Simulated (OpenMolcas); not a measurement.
# [GeH5]− (SMILES [H][Ge-]([H])([H])([H])[H]), step by step

Wanted: a single-point energy (UHF/def2-TZVPP), then the energy (CASSCF(6,6)/def2-TZVPP), then a single-point energy (CASPT2(6,6)/def2-TZVPP) of [GeH5]−. 

Program for the calculation: OpenMolcas 26.06.

### Step 1. Starting point

[GeH5]− has 6 atoms, charge -1, and is taken as a singlet. As SMILES, `[H][Ge-]([H])([H])([H])[H]`. The Ge1–H6 distance was set to 3.331 Å, away from the relaxed value. At this shape a bond of the SMILES string is far longer than usual.

Bond lengths: Ge1–H2 1.762 Å, Ge1–H3 1.782 Å, Ge1–H4 1.515 Å, Ge1–H5 1.514 Å. Angles: H2–Ge1–H3 179.8°, H2–Ge1–H4 90.4°, H2–Ge1–H5 90.0°, H3–Ge1–H4 89.6°, H3–Ge1–H5 89.8°, H4–Ge1–H5 120.0°.

### Step 2. A single-point energy at UHF/def2-TZVPP (RICD fitting) (run 1)

The input, struct.xyz:

```xyz
6

Ge     0.896240     1.579058     0.033855
H      0.872590     1.574368     1.795955
H      0.918070     1.589558    -1.747605
H      2.410970     1.591098     0.042935
H      0.129030     2.884228     0.027315
H     -0.746540    -1.317780    -0.016130
```

The input, step1.inp:

```
* GeH5 Hartree-Fock
&GATEWAY
BasLib
$CurrDir
Coord
struct.xyz
Basis
def2-TZVPP
Group
NoSym
RICD
&SEWARD
&SCF
UHF
Charge
-1
Scramble
0.25
PrOrbitals
1 1
```

The basis set def2-TZVPP is read from a file made from the Basis Set Exchange's data (not shown).

Command:

```sh
export MOLCAS_MEM=1860
pymolcas step1.inp > step1.log
```

Standard output:

```text
--- Start Module: gateway ---
[...]
--- Stop Module: gateway /rc=_RC_ALL_IS_WELL_ ---
[...]
--- Start Module: seward ---
[...]
      Basis functions          118
--- Stop Module: seward /rc=_RC_ALL_IS_WELL_ ---
[...]
--- Start Module: scf ---
[...]
       Convergence after  24 Iterations
[...]
::    Total SCF energy                              -2078.0689799584
[...]
      Total spin, S                                     0.0000000001
[...]
      Total electronic charge=   38.000000
      Total            charge=   -1.000000
[...]
      Dipole Moment (debye):
      Origin of the operator (angstrom)=    0.8848    1.5590    0.0330
                   X=  4.7944E+00               Y=  8.4474E+00               Z=  2.2683E-01           Total=  9.7158E+00
      Center of Charge (angstrom)
[...]
--- Stop Module: scf /rc=_RC_ALL_IS_WELL_ ---
[...]
```

It took 23 s on 1 thread of AMD EPYC 7R43 (Zen 3), shared host; peak memory 0.089 GiB.

### Step 3. The energy at CASSCF(6,6)/def2-TZVPP (RICD fitting) (run 2)

struct.xyz is that of step 2.

The input, step2.inp:

```
* GeH5 CASSCF

&gateway
 baslib = $CurrDir
 coord = struct.xyz
 basis = def2-TZVPP
 group = NoSym
 ricd

&seward

&rasscf
 fileorb = $CurrDir/step1.UnaOrb
 spin = 1
 nactel = 6 0 0
 inactive = 16
 ras2 = 6
 orblisting = Nothing
```

The basis set def2-TZVPP is read from a file made from the Basis Set Exchange's data (not shown).

Command:

```sh
export MOLCAS_MEM=1860
pymolcas step2.inp > step2.log
```

Standard output:

```text
--- Start Module: gateway ---
[...]
--- Stop Module: gateway /rc=_RC_ALL_IS_WELL_ ---
[...]
--- Start Module: seward ---
[...]
      Basis functions          118
--- Stop Module: seward /rc=_RC_ALL_IS_WELL_ ---
[...]
--- Start Module: rasscf ---
[...]
      Number of active orbitals                  6
[...]
      Spin quantum number                      0.0
[...]
      Active orbitals                            6
[...]
      Number of CSFs                           175
[...]
      Number of root(s) required                 1
[...]
      Convergence after 15 iterations
[...]
      printout of CI-coefficients larger than  0.05 for root  1
      energy=   -2078.139319
      conf/sym  111111     Coeff  Weight
             1  222000  -0.93427 0.87286
            12  220ud0  -0.06250 0.00391
            15  2200ud  -0.05178 0.00268
            29  202200   0.28739 0.08259
            41  022200   0.05481 0.00300
            42  022ud0   0.06636 0.00440
[...]
      Natural orbitals and occupation numbers for root  1
      sym 1:   1.961209   1.817210   1.962678   0.203445   0.034295   0.021164
      ************************************************************************************************************************
      *                                                    Final results                                                     *
[...]
::    RASSCF root number  1 Total energy:  -2078.13931918
[...]
      Total electronic charge=   38.000000
      Total            charge=   -1.000000
[...]
      Dipole Moment (debye):
      Origin of the operator (angstrom)=    0.8848    1.5590    0.0330
                   X=  2.9320E+00               Y=  5.1646E+00               Z=  1.6563E-01           Total=  5.9411E+00
      Center of Charge (angstrom)
[...]
--- Stop Module: rasscf /rc=_RC_ALL_IS_WELL_ ---
[...]
```

Run time: 21 s. Hardware: 1 thread of AMD EPYC 7R43 (Zen 3), shared host; peak memory 0.091 GiB.

### Step 4. A single-point energy at CASPT2(6,6)/def2-TZVPP (RICD fitting) (run 3)

struct.xyz is that of step 3.

The input, step3.inp:

```
* GeH5 CASPT2
&GATEWAY
BASLIB=$CurrDir
COORD=struct.xyz
BASIS=def2-TZVPP
GROUP=NoSym
RICD
&SEWARD
&RASSCF
FILEORB=$CurrDir/step2.RasOrb
SPIN=1
NACTEL=6 0 0
INACTIVE=16
RAS2=6
ORBLISTING=Nothing
&CASPT2
IPEA=0.25
IMAGINARY=0.1
FROZEN=9
```

The basis set def2-TZVPP is read from a file made from the Basis Set Exchange's data (not shown).

Command:

```sh
export MOLCAS_MEM=1860
pymolcas step3.inp > step3.log
```

Standard output:

```text
--- Start Module: gateway ---
[...]
--- Stop Module: gateway /rc=_RC_ALL_IS_WELL_ ---
[...]
      Basis functions          118
[...]
--- Start Module: rasscf ---
[...]
      Number of active orbitals                  6
[...]
      Spin quantum number                      0.0
[...]
      Active orbitals                            6
[...]
      Number of CSFs                           175
[...]
      Number of root(s) required                 1
[...]
      Convergence after  4 iterations
[...]
      printout of CI-coefficients larger than  0.05 for root  1
      energy=   -2078.139319
      conf/sym  111111     Coeff  Weight
             1  222000  -0.93427 0.87286
            12  220ud0  -0.06250 0.00391
            15  2200ud  -0.05178 0.00268
            29  202200   0.28739 0.08259
            41  022200   0.05481 0.00300
            42  022ud0   0.06636 0.00440
[...]
      Natural orbitals and occupation numbers for root  1
      sym 1:   1.961209   1.817210   1.962678   0.203445   0.034295   0.021164
      ************************************************************************************************************************
      *                                                    Final results                                                     *
[...]
::    RASSCF root number  1 Total energy:  -2078.13931918
[...]
      Total electronic charge=   38.000000
      Total            charge=   -1.000000
[...]
      Dipole Moment (debye):
      Origin of the operator (angstrom)=    0.8848    1.5590    0.0330
                   X=  2.9321E+00               Y=  5.1646E+00               Z=  1.6563E-01           Total=  5.9411E+00
      Center of Charge (angstrom)
[...]
      E2 (Variational):          -0.2697993194
      Total energy:           -2078.4091184990
[...]
      Reference weight:           0.92620
[...]
::    CASPT2 Root  1     Total energy:  -2078.40911850
[...]
```

Run time: 19 s. Hardware: 1 thread of AMD EPYC 7R43 (Zen 3), shared host; peak memory 0.12 GiB.

### Step 5. What came out

| quantity | value |
| --- | --- |
| run 1, UHF/def2-TZVPP: total energy | -2078.06898 Eh |
| run 1, UHF/def2-TZVPP: HOMO energy | -1.91 eV |
| run 1, UHF/def2-TZVPP: LUMO energy | 4.84 eV |
| run 1, UHF/def2-TZVPP: HOMO–LUMO gap (to an unbound level, set by the basis) | 6.75 eV |
| run 2, CASSCF(6,6)/def2-TZVPP: total energy | -2078.13932 Eh |
| run 3, CASPT2(6,6)/def2-TZVPP: total energy | -2078.40912 Eh |
